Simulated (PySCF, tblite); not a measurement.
# C5H12GeOSi: geometry, infrared bands and NMR shifts

Wanted: the infrared bands and NMR shifts of C5H12GeOSi (`C=C(C)[C@@H]1[SiH2][C@@H]1[O][GeH3]`), by calculation.

Programs: tblite 0.8.0 and PySCF 2.14.0, with density-fitted response routines of our own. Each step states its level of theory. These are calculated values for one molecule in the gas phase, unless marked as measured. Atoms are numbered from 0 throughout.

## (1) The molecule as given

20 atoms, charge 0, multiplicity 1; geometry from: force field or distance geometry start.

Bonds of the start (Å): C0–C1 1.32, C1–C2 1.49, C1–C3 1.50, C3–Si4 1.86, Si4–C5 1.87, C5–O6 1.39, O6–Ge7 1.81, C5–C3 1.50, C0–H8 1.07, C0–H9 1.09, C2–H10 1.11, C2–H11 1.09, C2–H12 1.10, C3–H13 1.12, Si4–H14 1.47, Si4–H15 1.46, C5–H16 1.11, Ge7–H17 1.54, Ge7–H18 1.55, Ge7–H19 1.55.

## (2) Relaxing the molecule with GFN2-xTB

What the job is given:

```
{"job": {"kind": "relax", "xc": "GFN2-xTB", "basis": "xTB"}, "charge": 0, "multiplicity": 1}
C     -2.561900     0.413000    -0.235900
C     -1.480500    -0.318700    -0.074400
C     -1.214300    -1.407100    -1.062200
C     -0.561500    -0.051300     1.077200
Si    -0.144400     1.713800     1.469700
C      0.853300     0.306600     0.747400
O      1.196300     0.347900    -0.602400
Ge     2.893300    -0.201300    -0.886500
H     -3.266500     0.284800    -1.029700
H     -2.762400     1.202200     0.495600
H     -2.021900    -1.498800    -1.815800
H     -1.159600    -2.345600    -0.510000
H     -0.244300    -1.228800    -1.550000
H     -0.712400    -0.778800     1.916000
H     -0.023600     2.010900     2.906300
H     -0.586800     2.788100     0.591500
H      1.644200    -0.039500     1.444400
H      3.580900     0.612100    -2.003100
H      2.902700    -1.679300    -1.337000
H      3.664300    -0.119500     0.455800
```

On the command line:

```console
$ OMP_NUM_THREADS=1 python probes_run.py task.json out
```

The driver reads the jobs from task.json and runs them one after another.

What it wrote:

```text
step      E/eV     max force
  0    -665.55866    2.017
  1    -665.69439    1.141
  2    -665.75657    0.825
  3    -665.82114    0.587
  4    -665.84418    0.444
  5    -665.86236    0.308
  6    -665.87592    0.323
  7    -665.89114    0.328
  8    -665.90585    0.352
  9    -665.91534    0.217
 10    -665.92225    0.199
 11    -665.92839    0.220
 12    -665.93556    0.214
 13    -665.94344    0.236
 14    -665.95003    0.226
 15    -665.95443    0.151
 16    -665.95807    0.132
 17    -665.96153    0.136
 18    -665.96418    0.139
 19    -665.96625    0.129
 20    -665.96814    0.113
 21    -665.96999    0.120
 22    -665.97189    0.114
 23    -665.97392    0.135
 24    -665.97618    0.128
 25    -665.97864    0.104
 26    -665.98101    0.120
 27    -665.98313    0.106
 28    -665.98532    0.101
 29    -665.98796    0.110
 30    -665.99099    0.134
 31    -665.99385    0.117
 32    -665.99614    0.113
 33    -665.99819    0.107
 34    -666.00052    0.102
 35    -666.00312    0.113
 36    -666.00575    0.115
 37    -666.00824    0.108
 38    -666.01050    0.109
 39    -666.01240    0.092
 40    -666.01395    0.086
 41    -666.01531    0.074
 42    -666.01667    0.084
 43    -666.01801    0.088
 44    -666.01914    0.075
 45    -666.02005    0.081
 46    -666.02099    0.082
 47    -666.02208    0.077
 48    -666.02318    0.072
 49    -666.02411    0.071
 50    -666.02494    0.069
 51    -666.02581    0.067
 52    -666.02676    0.075
 53    -666.02771    0.092
 54    -666.02870    0.083
 55    -666.02990    0.083
 56    -666.03131    0.097
 57    -666.03279    0.097
 58    -666.03415    0.075
 59    -666.03531    0.074
 60    -666.03635    0.062
 61    -666.03721    0.054
 62    -666.03790    0.057
 63    -666.03851    0.055
 64    -666.03923    0.060
 65    -666.04014    0.076
 66    -666.04107    0.077
 67    -666.04190    0.058
 68    -666.04271    0.066
 69    -666.04362    0.073
 70    -666.04465    0.086
 71    -666.04562    0.080
 72    -666.04641    0.064
 73    -666.04718    0.061
 74    -666.04804    0.068
 75    -666.04886    0.058
 76    -666.04940    0.044
 77    -666.04968    0.057
 78    -666.04994    0.039
 79    -666.05019    0.036
 80    -666.05051    0.034
 81    -666.05070    0.032
 82    -666.05088    0.026
 83    -666.05102    0.027
 84    -666.05115    0.023
 85    -666.05124    0.018
 86    -666.05130    0.020
 87    -666.05137    0.023
 88    -666.05146    0.022
 89    -666.05156    0.021
 90    -666.05166    0.023
 91    -666.05175    0.025
 92    -666.05185    0.024
 93    -666.05200    0.031
 94    -666.05220    0.037
 95    -666.05243    0.031
 96    -666.05263    0.040
 97    -666.05281    0.041
 98    -666.05301    0.037
 99    -666.05324    0.036
100    -666.05347    0.029
101    -666.05364    0.027
102    -666.05373    0.023
103    -666.05381    0.022
104    -666.05391    0.021
105    -666.05404    0.027
106    -666.05418    0.027
107    -666.05429    0.022
108    -666.05437    0.019
109    -666.05444    0.027
110    -666.05453    0.028
111    -666.05466    0.031
112    -666.05481    0.031
113    -666.05493    0.025
114    -666.05499    0.018
115    -666.05506    0.015
116    -666.05515    0.023
117    -666.05528    0.039
118    -666.05545    0.051
119    -666.05566    0.047
120    -666.05588    0.045
121    -666.05611    0.051
122    -666.05636    0.045
123    -666.05663    0.055
124    -666.05689    0.050
125    -666.05717    0.042
126    -666.05742    0.039
127    -666.05765    0.042
128    -666.05783    0.042
129    -666.05798    0.026
130    -666.05809    0.028
131    -666.05818    0.025
132    -666.05830    0.043
133    -666.05850    0.054
134    -666.05882    0.051
135    -666.05920    0.043
136    -666.05950    0.040
137    -666.05972    0.039
138    -666.05992    0.047
139    -666.06019    0.042
140    -666.06055    0.034
141    -666.06075    0.034
142    -666.06095    0.035
143    -666.06119    0.037
144    -666.06145    0.039
145    -666.06172    0.045
146    -666.06194    0.042
147    -666.06225    0.044
148    -666.06260    0.037
149    -666.06304    0.043
150    -666.06346    0.056
151    -666.06403    0.060
152    -666.06460    0.053
153    -666.06492    0.060
154    -666.06512    0.045
155    -666.06539    0.038
156    -666.06566    0.038
157    -666.06597    0.051
158    -666.06642    0.050
159    -666.06700    0.057
160    -666.06777    0.057
161    -666.06832    0.075
162    -666.06824    0.097
163    -666.06891    0.042
164    -666.06911    0.062
165    -666.06948    0.054
166    -666.06985    0.049
167    -666.07011    0.031
168    -666.07035    0.044
169    -666.07058    0.038
170    -666.07077    0.074
171    -666.07102    0.051
172    -666.07130    0.041
173    -666.07182    0.068
174    -666.07211    0.063
175    -666.07246    0.080
176    -666.07286    0.046
177    -666.07320    0.039
178    -666.07370    0.062
179    -666.07423    0.067
180    -666.07467    0.133
181    -666.07551    0.055
182    -666.07620    0.051
183    -666.07723    0.065
184    -666.07856    0.102
185    -666.07997    0.152
186    -666.08004    0.164
187    -666.08222    0.206
188    -666.08356    0.071
189    -666.08449    0.068
190    -666.08575    0.214
191    -666.08861    0.094
192    -666.09088    0.102
193    -666.09543    0.236
194    -666.10059    0.204
195    -666.10588    0.165
196    -666.10706    0.321
197    -666.11592    0.305
198    -666.12069    0.241
199    -666.12523    0.280
200    -666.13451    0.210
201    -666.13847    0.175
202    -666.14700    0.269
203    -666.15021    0.285
204    -666.15325    0.141
205    -666.15656    0.086
206    -666.15893    0.087
207    -666.16028    0.084
208    -666.16085    0.055
209    -666.16124    0.057
210    -666.16152    0.043
211    -666.16175    0.031
212    -666.16199    0.030
213    -666.16219    0.040
214    -666.16241    0.039
215    -666.16263    0.047
216    -666.16290    0.048
217    -666.16324    0.047
218    -666.16371    0.056
219    -666.16428    0.068
220    -666.16485    0.062
221    -666.16533    0.046
222    -666.16572    0.035
223    -666.16611    0.051
224    -666.16653    0.077
225    -666.16701    0.090
226    -666.16758    0.086
227    -666.16826    0.074
228    -666.16898    0.057
229    -666.16964    0.045
230    -666.17022    0.048
231    -666.17080    0.069
232    -666.17122    0.077
233    -666.17178    0.047
234    -666.17215    0.040
235    -666.17258    0.032
236    -666.17281    0.033
237    -666.17338    0.038
238    -666.17377    0.036
239    -666.17410    0.044
240    -666.17433    0.034
241    -666.17452    0.033
242    -666.17466    0.022
243    -666.17474    0.019
244    -666.17479    0.013
245    -666.17482    0.009
```

Step by step: (not every step is listed)

```tsv
step	energy from step 0 (eV)	largest force (eV/Å)
0	0.0000	2.0173
1	-0.1357	1.1413
2	-0.1979	0.8251
3	-0.2625	0.5873
4	-0.2855	0.4444
5	-0.3037	0.3079
6	-0.3173	0.3235
7	-0.3325	0.3282
8	-0.3472	0.3523
31	-0.4352	0.1174
54	-0.4700	0.0826
77	-0.4910	0.0569
100	-0.4948	0.0288
123	-0.4980	0.0553
146	-0.5033	0.0419
169	-0.5119	0.0382
192	-0.5322	0.1017
215	-0.6040	0.0473
238	-0.6151	0.0360
240	-0.6157	0.0341
241	-0.6159	0.0333
242	-0.6160	0.0217
243	-0.6161	0.0190
244	-0.6161	0.0135
245	-0.6162	0.0088
```

Close pairs (by a distance rule), those that changed most:

```tsv
bond	before (Å)	after (Å)	change (Å)
C3–C5	1.496	1.555	+0.059
O6–Ge7	1.806	1.755	-0.051
Ge7–H17	1.543	1.493	-0.051
C3–Si4	1.856	1.901	+0.045
Ge7–H18	1.545	1.500	-0.045
Ge7–H19	1.550	1.506	-0.044
C3–H13	1.121	1.087	-0.034
C1–C3	1.497	1.471	-0.026
```

The final coordinates are the input of the step that follows.

## (3) Infrared spectrum with GFN2-xTB

What the job is given:

```
{"job": {"kind": "ir", "xc": "GFN2-xTB", "basis": "xTB"}, "charge": 0, "multiplicity": 1}
C     -1.076093     0.537028    -1.162437
C     -0.967821    -0.405122    -0.227625
C     -1.399818    -1.818876    -0.494883
C     -0.417342    -0.166267     1.115574
Si    -0.481570     1.501975     2.023836
C      0.958952     0.540530     1.273862
O      1.600036     1.053284     0.155386
Ge     2.133066     0.233445    -1.302352
H     -1.479895     0.315002    -2.136450
H     -0.817983     1.564732    -0.974506
H     -1.772484    -1.929374    -1.510126
H     -2.187211    -2.106427     0.202087
H     -0.563220    -2.504001    -0.352110
H     -0.474705    -1.050205     1.745619
H     -0.643357     1.442348     3.466010
H     -0.984144     2.655381     1.308411
H      1.637191    -0.005423     1.928900
H      1.611062     1.064540    -2.426935
H      1.681795    -1.196421    -1.359410
H      3.638394     0.284529    -1.275888
```

What it wrote:

```text
mode    cm-1     km/mol
  1      50.7      3.26
  2      78.3      1.40
  3      91.3      2.71
  4     122.6      2.15
  5     148.0      0.29
  6     161.3      0.35
  7     178.5      0.75
  8     228.3      1.20
  9     326.0      0.85
 10     381.5     12.83
 11     389.2      3.25
 12     436.1     15.22
 13     502.5      7.27
 14     506.4    128.62
 15     519.3     96.87
 16     566.7     88.10
 17     574.9     75.81
 18     618.5     56.88
 19     670.9     10.82
 20     697.9     88.16
 21     722.7     51.69
 22     749.0     72.96
 23     753.5    244.07
 24     794.8    286.88
 25     833.0     41.54
 26     851.0    132.22
 27     861.8     60.50
 28     945.6     48.68
 29     954.4     31.94
 30    1003.2     35.61
 31    1027.9     27.61
 32    1044.6     14.41
 33    1070.5      5.97
 34    1153.6     69.69
 35    1205.5     15.33
 36    1289.4     13.81
 37    1328.5     54.68
 38    1395.2      6.37
 39    1414.7      2.99
 40    1481.0      5.57
 41    1487.9      4.06
 42    1685.5     37.96
 43    1916.9    130.84
 44    1984.2    494.35
 45    2051.1    397.47
 46    2352.7    254.40
 47    2399.5    270.85
 48    2915.5     56.87
 49    2988.3     28.36
 50    2993.1     24.96
 51    3006.0     37.73
 52    3040.5     28.43
 53    3095.3     17.42
 54    3123.9     47.89
```

The strongest bands and the atoms that carry them (share of the mass-weighted mode):

```tsv
cm⁻¹	km/mol	atoms
754	244.1	H17 36 %, H18 30 %, H19 16 %
795	286.9	H18 44 %, H17 32 %, H19 20 %
851	132.2	H19 32 %, H17 21 %
1917	130.8	H19 62 %, H18 29 %
1984	494.4	H18 56 %, H19 36 %
2051	397.5	H17 83 %, H18 14 %
2353	254.4	H14 95 %
2400	270.9	H15 95 %
```

## (4) Shielding tensors: PBE0/pcSseg-1

Same as in step 3 but for these lines:

```diff
@@ -1,2 +1,2 @@
-{"job": {"kind": "ir", "xc": "GFN2-xTB", "basis": "xTB"}, "charge": 0, "multiplicity": 1}
+{"job": {"kind": "nmr", "xc": "PBE0", "basis": "pcSseg-1"}, "charge": 0, "multiplicity": 1}
 C     -1.076093     0.537028    -1.162437
```

Level: GIAO PBE0/pcSseg-1 NMR shielding, non-relativistic, gas phase.

What it wrote:

```text
coarse grid: 74576 points
cycle   1  E = -2638.2715640101  dE =  3.377e-01  |g| = 1.120e+00  |ddm| = 4.194e+00
cycle   2  E = -2638.0400971069  dE =  2.315e-01  |g| = 1.533e+00  |ddm| = 2.031e+00
cycle   3  E = -2638.4084677088  dE = -3.684e-01  |g| = 2.913e-01  |ddm| = 1.569e+00
cycle   4  E = -2638.4234892715  dE = -1.502e-02  |g| = 7.117e-02  |ddm| = 2.841e-01
cycle   5  E = -2638.4242260041  dE = -7.367e-04  |g| = 1.263e-02  |ddm| = 6.965e-02
cycle   6  E = -2638.4242555961  dE = -2.959e-05  |g| = 6.502e-03  |ddm| = 2.031e-02
cycle   7  E = -2638.4242652174  dE = -9.621e-06  |g| = 1.554e-03  |ddm| = 7.246e-03
final grid: 156680 points
cycle   8  E = -2638.4241898449  dE =  1.222e-06  |g| = 2.747e-03  |ddm| = 5.104e-03
cycle   9  E = -2638.4241850693  dE =  4.776e-06  |g| = 5.055e-03  |ddm| = 7.497e-03
cycle  10  E = -2638.4241918654  dE = -6.796e-06  |g| = 2.090e-04  |ddm| = 4.867e-03
cycle  11  E = -2638.4241918759  dE = -1.047e-08  |g| = 3.860e-05  |ddm| = 2.604e-04
cycle  12  E = -2638.4241918762  dE = -3.097e-10  |g| = 1.261e-05  |ddm| = 4.408e-05
converged SCF energy = -2638.4241918762

GIAO shielding tensors (ppm)
atom      isotropic    diamagn.    paramagn.     s11        s22        s33       span
  0 C       69.077     256.808    -187.731    -34.996     89.105    153.123    188.118
  1 C       35.457     260.092    -224.635    -82.396     24.162    164.605    247.001
  2 C      156.267     246.907     -90.640    132.863    149.000    186.939     54.077
  3 C      161.092     255.377     -94.285    129.901    152.389    200.986     71.086
  4 Si     477.170     881.993    -404.824    377.183    398.543    655.783    278.600
  5 C      119.852     246.202    -126.351     72.373    105.814    181.367    108.994
  6 O      340.907     402.387     -61.479    282.864    338.766    401.091    118.227
  7 Ge    1408.800    2756.926   -1348.127   1290.867   1301.963   1633.568    342.701
  8 H       26.495      32.875      -6.380     23.550     26.274     29.660      6.110
  9 H       26.948      35.131      -8.183     22.644     25.888     32.310      9.666
 10 H       29.747      30.156      -0.409     25.843     27.938     35.460      9.617
 11 H       29.329      28.814       0.515     25.277     27.709     35.000      9.723
 12 H       29.503      30.675      -1.172     25.782     28.845     33.883      8.101
 13 H       30.339      34.306      -3.967     24.457     28.925     37.634     13.177
 14 H       28.889      30.430      -1.541     23.436     25.861     37.369     13.933
 15 H       28.780      31.428      -2.648     23.467     28.582     34.291     10.824
 16 H       27.199      30.841      -3.642     21.637     26.878     33.082     11.445
 17 H       26.865      30.076      -3.210     19.600     23.607     37.389     17.789
 18 H       27.214      30.811      -3.597     20.020     25.433     36.190     16.170
 19 H       26.857      28.661      -1.805     19.522     22.018     39.029     19.508
```

It took 1.7 min on 1 thread of Arm Neoverse N1, shared host; peak memory 0.96 GiB.

The references, computed at this level on geometries of the same kind, shield at (ppm): ¹H TMS 31.72, ¹³C TMS 186.9, ²⁹Si TMS 349.2, ¹⁷O H2O 336.1, ⁷³Ge GeMe4 1331. Their shielding less the atom's gives the shift. The references are single molecules in the gas phase, so shifts against H2O, NH3, PH3, H3PO4 or CFCl3 are not on the usual liquid scales and can be off by tens of ppm. Atoms listed in one row are averaged.

```tsv
atoms	environment	σ (ppm)	δ (ppm)
C1	fully substituted alkene carbon	35.5	151.5
C0	terminal =CH2 carbon	69.1	117.8
C5	three-membered-ring carbon	119.9	67.1
C2	allylic methyl carbon	156.3	30.7
C3	three-membered-ring carbon	161.1	25.8
H8	hydrogen on a terminal =CH2 carbon	26.49	5.22
H9	hydrogen on a terminal =CH2 carbon	26.95	4.77
H17, H18, H19	hydrogen on a germanium bonded to O	26.98	4.74
H16	hydrogen on a three-membered-ring carbon	27.20	4.52
H15	hydrogen on a silicon bonded to 2 C, in a 3-membered ring	28.78	2.94
H14	hydrogen on a silicon bonded to 2 C, in a 3-membered ring	28.89	2.83
H10, H11, H12	hydrogen on an allylic methyl carbon	29.53	2.19
H13	hydrogen on a three-membered-ring carbon	30.34	1.38
Si4	silicon bonded to 2 C, 2 H, in a 3-membered ring	477.2	-128.0
O6	oxygen bonded to C, Ge	340.9	-4.8
Ge7	germanium bonded to O, 3 H	1409	-78
```

The run also stored atomic charges by several schemes (e):

```tsv
atoms	Mulliken	IAO	Hirshfeld	ESP fit
C0	-0.09	-0.36	-0.12	-0.74
C1	-0.41	0.04	0.01	0.50
C2	-0.14	-0.42	-0.12	-0.62
C3	-0.34	-0.39	-0.12	-0.41
Si4	0.54	0.63	0.30	0.14
C5	-0.01	-0.14	-0.05	-0.17
O6	-0.70	-0.60	-0.23	-0.33
Ge7	0.53	0.73	0.38	0.45
```

Mayer bond orders: C0–C1 1.93, C1–C2 1.06, C1–C3 1.03, C3–Si4 0.88, Si4–C5 0.93, C5–O6 0.94, O6–Ge7 0.76, C5–C3 0.83.

Ring of atoms C3, Si4, C5: NICS(0) -23.6, NICS(1) -7.1, NICS(1)zz -14.8 ppm (means of both faces; NICS(1) differs between them: -9.5 and -4.7).

The two faces differ (NICS(1)zz -19.4 and -10.2 ppm).

In rings of three or four atoms NICS is ruled by the nearby σ bonds, so it says little on aromaticity.

## (5) Summary of results

| quantity | value |
| --- | --- |
| strongest single infrared mode (GFN2-xTB) | 1984 cm⁻¹, 494 km/mol |
| zero-point energy (GFN2-xTB) | 90.3 kcal/mol |
| ¹³C shifts against TMS (PBE0/pcSseg-1) | 151.5, 117.8, 67.1, 30.7, 25.8 ppm |
| ¹H shifts against TMS (PBE0/pcSseg-1, means over atoms taken as alike) | 5.22, 4.77, 4.74, 4.52, 2.94, 2.83, 2.19, 1.38 ppm |
| ²⁹Si shifts against TMS (PBE0/pcSseg-1) | -128.0 ppm |
| ¹⁷O shifts against H2O (PBE0/pcSseg-1) | -4.8 ppm |
| ⁷³Ge shifts against GeMe4 (PBE0/pcSseg-1) | -78 ppm |

Over 245 steps the energy fell by 0.616 eV; of the close pairs, C3–C5 changed most, 1.496 to 1.555 Å. No mode is imaginary among the 54: a minimum at this level. The strongest single mode, at 1984 cm⁻¹, moves mainly H18 and H19. GFN2-xTB is a fitted tight-binding method: band positions and strengths are rough. Its intensities can rank the bands wrongly. The most deshielded carbon is C1 (fully substituted alkene carbon), at 151.5 ppm: an sp2 carbon of a C=C bond. At PBE0/pcSseg-1: Shielding is most anisotropic at Ge7 (span 343 ppm, paramagnetic term -1348 ppm). Spin-orbit coupling is left out, which matters for shieldings and couplings at and beside the heavy atoms.
